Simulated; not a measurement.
# FeS2: the cost of one run

Method: DFT PBE+U (U_eff = 4 eV on Fe d), plane waves, PAW.

## Step 1: Starting point

The structure is cubic, space group Fm-3m (No. 225). Conventional cell: a = 5.836 Å, b = 5.836 Å, c = 5.836 Å, α = 90.00°, β = 90.00°, γ = 90.00°. Fe (site symmetry m-3m) is surrounded by 8 S at 2.53 Å. Around S (site symmetry -43m) lie 4 Fe at 2.53 Å.

As a file:

```cif
data_structure
_symmetry_space_group_name_H-M 'P 1'
_symmetry_Int_Tables_number 1
_cell_length_a 4.1268
_cell_length_b 4.1268
_cell_length_c 4.1268
_cell_angle_alpha 60.000
_cell_angle_beta 60.000
_cell_angle_gamma 60.000
_cell_volume 49.69
loop_
_atom_site_label
_atom_site_type_symbol
_atom_site_fract_x
_atom_site_fract_y
_atom_site_fract_z
_atom_site_occupancy
Fe1 Fe 0.00000 0.00000 0.00000 1
S1 S 0.25000 0.25000 0.25000 1
S2 S 0.75000 0.75000 0.75000 1
```

Magnetic order typed: ferromagnetic.

An earlier series on this cell reached its lowest free state from «from atoms, default search», perhaps among other starts.

## Step 2: Random orbitals: single harmonics, second filling

input.yaml

```yaml
crystal:
  lattice:
    - [0.0, 2.91805668, 2.91805668]
    - [2.91805668, 0.0, 2.91805668]
    - [2.91805668, 2.91805668, 0.0]
  atoms:
    - { symbol: Fe, position: [0.0, 0.0, 0.0], spin: 0.3 }
    - { symbol: S, position: [0.25, 0.25, 0.25] }
    - { symbol: S, position: [0.75, 0.75, 0.75] }
basis:
  ecutwfc: 420
  ecutrho_ratio: 4
kpoints:
  mp_grid: { grid: [6, 6, 6] }
hamiltonian:
  xc: pbe
  hubbard:
    sites:
      - { site: 0, l: d, u_eff: 4.0, starting_ns: [{ spin: up, occupation_matrix: s0up }, { spin: down, occupation_matrix: s0down }] }
    occupation_matrices:
      s0up:
        matrix:
          - [0.02, 0.0, 0.0, 0.0, 0.0]
          - [0.0, 0.02, 0.0, 0.0, 0.0]
          - [0.0, 0.0, 0.97, 0.0, 0.0]
          - [0.0, 0.0, 0.0, 0.97, 0.0]
          - [0.0, 0.0, 0.0, 0.0, 0.02]
      s0down:
        matrix:
          - [0.02, 0.0, 0.0, 0.0, 0.0]
          - [0.0, 0.97, 0.0, 0.0, 0.0]
          - [0.0, 0.0, 0.02, 0.0, 0.0]
          - [0.0, 0.0, 0.0, 0.97, 0.0]
          - [0.0, 0.0, 0.0, 0.0, 0.02]
    ns_hold: until_converged
scf:
  occupations: { method: gaussian, width: 0.05 }
  lower_state_search: "off"
  max_iter: 150
output:
  forces: true
  stress: true
  eigenvalues: true
  populations: true
  hubbard: { sites: [{ site: 0, l: d }] }
magnetization:
  spin_polarized: true
```

The typed matrices put 0.97 on the chosen orbitals and 0.02 on the others, and are held until the SCF converges, then released.

Started as:

```sh
> dft run input.yaml --threads 2 --pin off --max-ram 3072MiB --backend cpu --events-out ev --progress --plain --runs-dir out
```

Q: Estimate wall time and peak memory on 2 threads of Arm Neoverse N1, shared host.

About 30 s, with a peak of 0.42 GiB.
